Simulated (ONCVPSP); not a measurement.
**Zn: generating and testing an ONCV potential**

Do these settings give a usable potential? It is generated, then checked for transferability, scattering, ghosts and hardness.

The numbers are computed with ONCVPSP 4.0.1.1 (patched build) (PBE, scalar-relativistic, spin-unpolarised reference atom).

### 1 The atom and the settings

The settings as typed:

| Item | Value |
| --- | --- |
| element | zinc (Zn, Z = 30) |
| type | optimised norm-conserving Vanderbilt (ONCV) |
| frozen core | [Ne] |
| valence charge | 20 |
| reference configuration | 3s2 3p6 3d10 4s2 |
| partial waves | 3s+4s: rc 0.90 bohr, ncon 4, nbas 7, qcut 15.9 1/bohr, 2 projectors; 3p: rc 1.10 bohr, ncon 4, nbas 8, qcut 12.7 1/bohr, 2 projectors, debl 2.1 Ha; 3d: rc 1.00 bohr, ncon 4, nbas 8, qcut 16.8 1/bohr, 1 projector |
| local potential | polynomial inside 0.75 bohr (lpopt 4, dvloc0 6 Ha) |
| core correction | Teter function, fcfact 2.5, rcfact 1.55 |

### 2 Generating the potential

Zn.dat

```
# ATOM AND REFERENCE CONFIGURATION
# atsym  z   nc   nv     iexc    psfile
  Zn 30.00    3    4        4      upf
#
#   n    l    f
    1    0    2.00
    2    0    2.00
    2    1    6.00
    3    0    2.00
    3    1    6.00
    3    2   10.00
    4    0    2.00
#
# PSEUDOPOTENTIAL AND OPTIMIZATION
# lmax
    2
#
#   l,   rc,      ep,       ncon, nbas, qcut
    0    0.90    0.00    4    7   15.90
    1    1.10    0.00    4    8   12.70
    2    1.00    0.00    4    8   16.80
#
# LOCAL POTENTIAL
# lloc, lpopt,  rc(5),   dvloc0
    4    4    0.75    6.00
#
# VANDERBILT-KLEINMAN-BYLANDER PROJECTORs
# l, nproj, debl
    0    2    2.60
    1    2    2.10
    2    1    1.20
#
# MODEL CORE CHARGE
# icmod, fcfact, rcfact
    3    2.50    1.55
#
# LOG DERIVATIVE ANALYSIS
# epsh1, epsh2, depsh
   -6.00    5.00    0.04
#
# OUTPUT GRID
# rlmax, drl
    6.00    0.01
#
# TEST CONFIGURATIONS
# ncnf
    4
# nvcnf
#   n    l    f
    4
    3    0    2.00
    3    1    6.00
    3    2   10.00
    4    0    1.00
#
    4
    3    0    2.00
    3    1    6.00
    3    2   10.00
    4    0    0.00
#
    4
    3    0    2.00
    3    1    6.00
    3    2    9.00
    4    0    0.00
#
    5
    3    0    2.00
    3    1    6.00
    3    2   10.00
    4    0    0.00
    4    1    1.00
#
```

On the command line:

```sh
oncvpsp.x < Zn.dat > Zn.out
```

What the program wrote to Zn.out (without the consistency checks and plot data):

```text
ONCVPSP  (Optimized Norm-Conservinng Vanderbilt PSeudopotential)
scalar-relativistic version 4.0.1.1, modified

#   n    l    f        energy (Ha)
    1    0    2.00    -3.5006446E+02
    2    0    2.00    -4.2567923E+01
    2    1    6.00    -3.6897366E+01
    3    0    2.00    -4.7492011E+00
    3    1    6.00    -3.0649849E+00
    3    2   10.00    -3.7265387E-01
    4    0    2.00    -2.1971926E-01

Reference configufation results
  iterations    29
  all-electron total energy (Ha)   -1.79601874D+03

Begin loop to  construct optimized pseudo wave functions
and semi-local pseudopoentials for all angular momenta

Calculating optimized projector #   1

 for l=   0

    Fraction of norm inside rc  0.821820
    Optimizing pswf for qcut=  15.92 a_B^-1,  ecut= 126.76 Ha
    Residual kinetic energy error=  2.74D-07 Ha

    Energy error per electron        Cutoff
         Ha          eV             Ha
         0.01000     0.27211       64.31
         0.00100     0.02721       81.19
         0.00010     0.00272       95.21
         0.00001     0.00027      106.91

Calculating optimized projector #   2

 for l=   0

    Fraction of norm inside rc  0.025310
    Optimizing pswf for qcut=  15.92 a_B^-1,  ecut= 126.76 Ha
    Residual kinetic energy error=  1.47D-08 Ha

    Energy error per electron        Cutoff
         Ha          eV             Ha
         0.01000     0.27211       43.42
         0.00100     0.02721       65.42
         0.00010     0.00272       83.21
         0.00001     0.00027       97.92

WARNING wellstate: negative energy specified for n= 4 l=  1
WARNING scattering state with energy  0.25000000
WARNING will be used for the first projector

   Wellstate for l =  1  n =  4
     eigenvalue =   0.2500
     asymptotic potential =   0.7500
     half-point radius =  3.0736

Calculating optimized projector #   1

 for l=   1

    Fraction of norm inside rc  0.901571
    Optimizing pswf for qcut=  12.69 a_B^-1,  ecut=  80.51 Ha
    Residual kinetic energy error=  1.64D-07 Ha

    Energy error per electron        Cutoff
         Ha          eV             Ha
         0.01000     0.27211       40.58
         0.00100     0.02721       51.57
         0.00010     0.00272       61.42
         0.00001     0.00027       68.82

Calculating optimized projector #   2

 for l=   1

    Fraction of norm inside rc  0.040046
    Optimizing pswf for qcut=  12.69 a_B^-1,  ecut=  80.51 Ha
    Residual kinetic energy error=  1.89D-08 Ha

    Energy error per electron        Cutoff
         Ha          eV             Ha
         0.01000     0.27211       29.38
         0.00100     0.02721       41.59
         0.00010     0.00272       52.35
         0.00001     0.00027       61.83

Calculating optimized projector #   1

 for l=   2

    Fraction of norm inside rc  0.674502
    Optimizing pswf for qcut=  16.80 a_B^-1,  ecut= 141.09 Ha
    Residual kinetic energy error=  9.97D-07 Ha

    Energy error per electron        Cutoff
         Ha          eV             Ha
         0.01000     0.27211       87.93
         0.00100     0.02721      104.87
         0.00010     0.00272      118.11
         0.00001     0.00027      128.97

Construct Vanderbilt / Kleinmman-Bylander projectors

B matrix Hermiticity error, ll=   0
   1   2    5.8786E-04

  Orthonormal projector coefficients  2.5438E+01 -5.3192E-01

B matrix Hermiticity error, ll=   1
   1   2    4.3012E-04

  Orthonormal projector coefficients -2.9102E+00  7.7859E-01

Model core correction analysis
  based on d2Exc/dn_idn_j

d2excae - all-electron derivatives

   -4.422430D-02   -4.108143D-02   -3.009841D-02   -1.791750D-03
   -4.108160D-02   -3.956075D-02   -2.971718D-02   -2.123797D-03
   -3.009875D-02   -2.971738D-02   -2.747084D-02   -6.134413D-03
   -1.791628D-03   -2.123548D-03   -6.133193D-03   -3.284590D-02

d2excps - pseudofunction derivatives with no core correction

   -4.379041D-02   -4.172774D-02   -3.359933D-02   -1.811081D-03
   -4.172782D-02   -4.026152D-02   -3.276514D-02   -2.200973D-03
   -3.359956D-02   -3.276530D-02   -2.912062D-02   -6.286552D-03
   -1.810953D-03   -2.200724D-03   -6.285335D-03   -3.284715D-02

rms 2nd derivative error    1.720962E-03

rmatch, rhocmatch    0.3343   92.6410

Teter function model core charge with specified parameters

d2excps - pseudofunction derivatives with core correction

   -4.165763D-02   -3.933941D-02   -3.198451D-02   -1.672654D-03
   -3.933953D-02   -3.757718D-02   -3.105132D-02   -2.048415D-03
   -3.198474D-02   -3.105144D-02   -2.786414D-02   -6.185133D-03
   -1.672523D-03   -2.048160D-03   -6.183916D-03   -3.283874D-02

rms 2nd derivative error    1.310188E-03

Pseudoatom total energy -225.700182

Diagnostic tests using Vanderbilt-Kleinman-Bylander pseudopotentials
  1 or more projectors used as specified by nproj input data

   l    rcore       rmatch      e in        delta e   norm test  slope test

   0   0.9023388   0.9297357  -4.7492011  -0.0001298   1.0002866   1.0002875
   0   0.9023388   0.9297357  -0.2197193   0.0000049   0.9999593   1.0000896

   1   1.1058621   1.1394384  -3.0649849   0.0000258   1.0002214   1.0002416
   1   1.1058621   1.1394384   0.2500000   0.0000955   1.0004082   1.0004082

   2   1.0049241   1.0354358  -0.3726539  -0.0000053   0.9999997   1.0000137

 Testing for bound ghosts
   n   l    E NL Schr. Eq   E Basis Diag.   E Cutoff

   1   0       -4.749331       -4.749204    231.93
   2   0       -0.219714        0.361784    231.93

   2   1       -3.064959       -3.064921    248.35

   3   2       -0.372659       -0.359054    255.48

 Testing for highly-localized positive-energy ghosts
       l    <radius>/rc     E Basis Diag.   E Cutoff

Test configuration 0

   n   l     f        eae           eps        diff
   1   0  2.0000 -350.06445616
   2   0  2.0000  -42.56792348
   2   1  6.0000  -36.89736575
   3   0  2.0000   -4.74920109   -4.74933088   -1.30D-04
   3   1  6.0000   -3.06498485   -3.06495905    2.58D-05
   3   2 10.0000   -0.37265387   -0.37265917   -5.29D-06
   4   0  2.0000   -0.21971926   -0.21971434    4.91D-06

    Total energies and differences
      AE_ref= -1.79601874D+03  AE_tst= -1.79601874D+03  dif=  0.00D+00
      PS_ref= -2.25700182D+02  PS_tst= -2.25700182D+02  dif= -2.47D-12
      PSP excitation error=  2.47D-12

Test configuration 1

   n   l     f        eae           eps        diff
   1   0  2.0000 -350.42135238
   2   0  2.0000  -42.91734076
   2   1  6.0000  -37.24740084
   3   0  2.0000   -5.10449800   -5.10437872    1.19D-04
   3   1  6.0000   -3.42081080   -3.42047893    3.32D-04
   3   2 10.0000   -0.72618666   -0.72624819   -6.15D-05
   4   0  1.0000   -0.51441851   -0.51437452    4.40D-05

    Total energies and differences
      AE_ref= -1.79601874D+03  AE_tst= -1.79565534D+03  dif=  3.63D-01
      PS_ref= -2.25700182D+02  PS_tst= -2.25336764D+02  dif=  3.63D-01
      PSP excitation error= -1.70D-05

Test configuration 2

   n   l     f        eae           eps        diff
   1   0  2.0000 -350.83756540
   2   0  2.0000  -43.32207430
   2   1  6.0000  -37.65307431
   3   0  2.0000   -5.51656336   -5.51612963    4.34D-04
   3   1  6.0000   -3.83325218   -3.83252007    7.32D-04
   3   2 10.0000   -1.13393886   -1.13410588   -1.67D-04

    Total energies and differences
      AE_ref= -1.79601874D+03  AE_tst= -1.79497759D+03  dif=  1.04D+00
      PS_ref= -2.25700182D+02  PS_tst= -2.24659025D+02  dif=  1.04D+00
      PSP excitation error= -3.90D-06

Test configuration 3

   n   l     f        eae           eps        diff
   1   0  2.0000 -351.62881192
   2   0  2.0000  -44.13272502
   2   1  6.0000  -38.46184034
   3   0  2.0000   -6.28704514   -6.28859927   -1.55D-03
   3   1  6.0000   -4.59603184   -4.59744553   -1.41D-03
   3   2  9.0000   -1.86385530   -1.86440477   -5.49D-04

    Total energies and differences
      AE_ref= -1.79601874D+03  AE_tst= -1.79348800D+03  dif=  2.53D+00
      PS_ref= -2.25700182D+02  PS_tst= -2.23168917D+02  dif=  2.53D+00
      PSP excitation error= -5.25D-04

Test configuration 4

   n   l     f        eae           eps        diff
   1   0  2.0000 -350.48922911
   2   0  2.0000  -42.98114399
   2   1  6.0000  -37.31139262
   3   0  2.0000   -5.17234437   -5.17211550    2.29D-04
   3   1  6.0000   -3.48873551   -3.48825800    4.78D-04
   3   2 10.0000   -0.79188473   -0.79200256   -1.18D-04
   4   1  1.0000   -0.31912637   -0.31909030    3.61D-05

    Total energies and differences
      AE_ref= -1.79601874D+03  AE_tst= -1.79542293D+03  dif=  5.96D-01
      PS_ref= -2.25700182D+02  PS_tst= -2.25104351D+02  dif=  5.96D-01
      PSP excitation error= -1.71D-05
```

Run time: 2.7 s. Hardware: 1 thread of Intel Xeon 6975P-C, shared host.

The projector energies used in the p channel were -3.065, 0.250 Ha; the program set a typed value aside.

Partial waves on a coarse radial grid (AE all-electron, PS pseudo):

```
r (bohr)   3d AE   3d PS    3s AE   3s PS
   0.055  0.0307  0.0062   0.1439  0.0518
   0.110  0.1500  0.0456  -0.5406  0.1252
   0.165  0.3255  0.1400  -0.7164  0.2354
   0.220  0.5116  0.2920  -0.4585  0.3868
   0.275  0.6788  0.4846  -0.0151  0.5714
   0.330  0.8141  0.6884   0.4397  0.7717
   0.385  0.9144  0.8715   0.8186  0.9651
   0.440  0.9818  1.0098   1.0919  1.1301
   0.495  1.0203  1.0916   1.2603  1.2501
   0.550  1.0352  1.1201   1.3401  1.3174
   0.605  1.0322  1.1078   1.3518  1.3329
   0.660  1.0158  1.0706   1.3146  1.3036
   0.715  0.9899  1.0227   1.2450  1.2401
   0.770  0.9577  0.9736   1.1559  1.1543
   0.825  0.9215  0.9273   1.0570  1.0565
   0.880  0.8829  0.8843   0.9551  0.9548
   0.935  0.8432  0.8434   0.8549  0.8546
   0.990  0.8035  0.8035   0.7593  0.7590
   1.045  0.7642  0.7642   0.6701  0.6699
   1.100  0.7258  0.7258   0.5883  0.5881
   1.155  0.6887  0.6887   0.5143  0.5141
   1.210  0.6529  0.6529   0.4479  0.4478
   1.265  0.6188  0.6188   0.3889  0.3888
   1.320  0.5862  0.5862   0.3367  0.3366
   1.375  0.5551  0.5551   0.2909  0.2908
   1.430  0.5257  0.5257   0.2507  0.2507
```

Densities times 4π (e/bohr³); a dash where the program caps the true core:

| r (bohr) | pseudo valence | true core | model core |
| --- | --- | --- | --- |
| 0.055 | 3.944 | – | 223.4 |
| 0.165 | 26.39 | – | 167.5 |
| 0.275 | 70.47 | 262.7 | 92.59 |
| 0.385 | 102.1 | 36.85 | 36.22 |
| 0.495 | 96.54 | 4.691 | 9.209 |
| 0.605 | 69.31 | 0.5772 | 1.247 |
| 0.715 | 43.14 | 0.07019 | 0.04152 |
| 0.825 | 25.62 | 0.008566 | 0.003486 |
| 0.935 | 15.21 | 0.001048 | 0.002175 |
| 1.045 | 9.16 | 0.0001301 | 9.693e-06 |
| 1.155 | 5.654 | 1.629e-05 | 0.0002062 |
| 1.265 | 3.612 | 2.058e-06 | 1.054e-05 |
| 1.375 | 2.4 | 2.294e-07 | 2.07e-05 |

### 3 The configuration tests of the same run

The tests as a table, with energies relative to 3s2 3p6 3d10 4s2.

```csv
valence configuration,charge,ΔE all-electron (eV),error AE − PS (meV)
3s2 3p6 3d10 4s1,+1,9.889,-0.5
3s2 3p6 3d10 4s0,+2,28.331,-0.1
3s2 3p6 3d9 4s0,+3,68.865,-14
3s2 3p6 3d10 4s0 4p1,+1,16.213,-0.5
```

### 4 Scattering by logarithmic derivatives

Taken from the files of the generation run. The phase is arctan(r·R′/R) of the radial function R, unwrapped, with energies in Ha. A pole is an energy at which the radial function vanishes at the test radius. The pseudo phase is shifted by a multiple of π to meet the all-electron one at the reference energy. Levels narrower than the energy grid can be missing from the poles. The last column is the largest difference on the grid between −0.5 and +0.5 Ha.

| channel | radius (bohr) | reference (Ha) | poles AE | poles PS | window around the reference with phases within 0.05 rad (Ha) | largest difference near zero (rad) |
| --- | --- | --- | --- | --- | --- | --- |
| s | 0.91 | -0.22 | -1.68 | -1.68 | the whole range | 0.000 |
| p | 1.12 | -3.06 | -1.94 | -1.94 | the whole range | 0.000 |
| d | 1.02 | -0.37 | 1.51 | 1.57 | below 4.2 | 0.002 |

Phases (rad) along the scan:

```
E (Ha)    d AE    d PS   s AE   s PS
 -5.96   1.152   1.154  2.288  2.288
 -5.40   1.116   1.119  2.074  2.074
 -4.84   1.070   1.074  1.927  1.927
 -4.28   1.010   1.014  1.822  1.822
 -3.72   0.925   0.931  1.744  1.744
 -3.16   0.800   0.808  1.684  1.684
 -2.60   0.601   0.611  1.635  1.635
 -2.04   0.266   0.277  1.594  1.594
 -1.48  -0.240  -0.233  1.559  1.559
 -0.92  -0.753  -0.751  1.527  1.527
 -0.36  -1.098  -1.098  1.498  1.498
  0.20  -1.308  -1.307  1.470  1.470
  0.76  -1.444  -1.441  1.443  1.443
  1.32  -1.542  -1.536  1.417  1.417
  1.88  -1.621  -1.611  1.389  1.389
  2.44  -1.689  -1.674  1.361  1.361
  3.00  -1.754  -1.732  1.331  1.330
  3.56  -1.821  -1.789  1.297  1.297
  4.12  -1.896  -1.849  1.260  1.260
  4.68  -1.986  -1.916  1.217  1.217
```

### 5 Plane-wave cutoff and ghosts

Read off the output, the cutoffs (Ha) at which the residual kinetic energy of the hardest occupied pseudo-wave falls to 1 and 0.1 mHa per electron: 105 Ha and 118 Ha.

The program's own ghost test: no bound ghost flagged; no localised positive-energy state flagged.

Cutoff (Ha) at which the first wave of each channel reaches a given error (Ha per electron):

```csv
error,s,p,d
1.0e-02,64.3,40.6,87.9
3.2e-03,72.8,46.3,96.9
1.0e-03,81.2,51.6,104.9
3.2e-04,88.5,56.5,111.9
1.0e-04,95.2,61.4,118.1
3.2e-05,101.0,65.3,123.7
1.0e-05,106.9,68.8,129.0
```

### 6 Results

```
                                                quantity                         value
  cutoffs for 1 and 0.1 mHa per electron, occupied waves             105 Ha and 118 Ha
                                            bound ghosts                    none found
                                          GHOST(+) flags            none at low energy
                            largest test error (AE − PS)  -14 meV, for 3s2 3p6 3d9 4s0
largest phase difference near zero energy, channels read                     0.002 rad
 rms error of d²Exc/dn², without and with the model core             1.72 and 1.31 mHa
                 projector energies reset by the program           p: -3.065, 0.250 Ha
```

By total energies transferability is good: the largest error is 14 meV on 68.9 eV, for 3s2 3p6 3d9 4s0. It counts as very hard, with 105 Ha needed at the looser tolerance. At the looser tolerance the 3d wave is the slowest; 3s needs 81 Ha. It is free of bound ghosts as far as tested. Near zero energy the phases of the channels with partial waves agree within 0.002 rad. These are tests on the free atom; a crystal test is still owed.
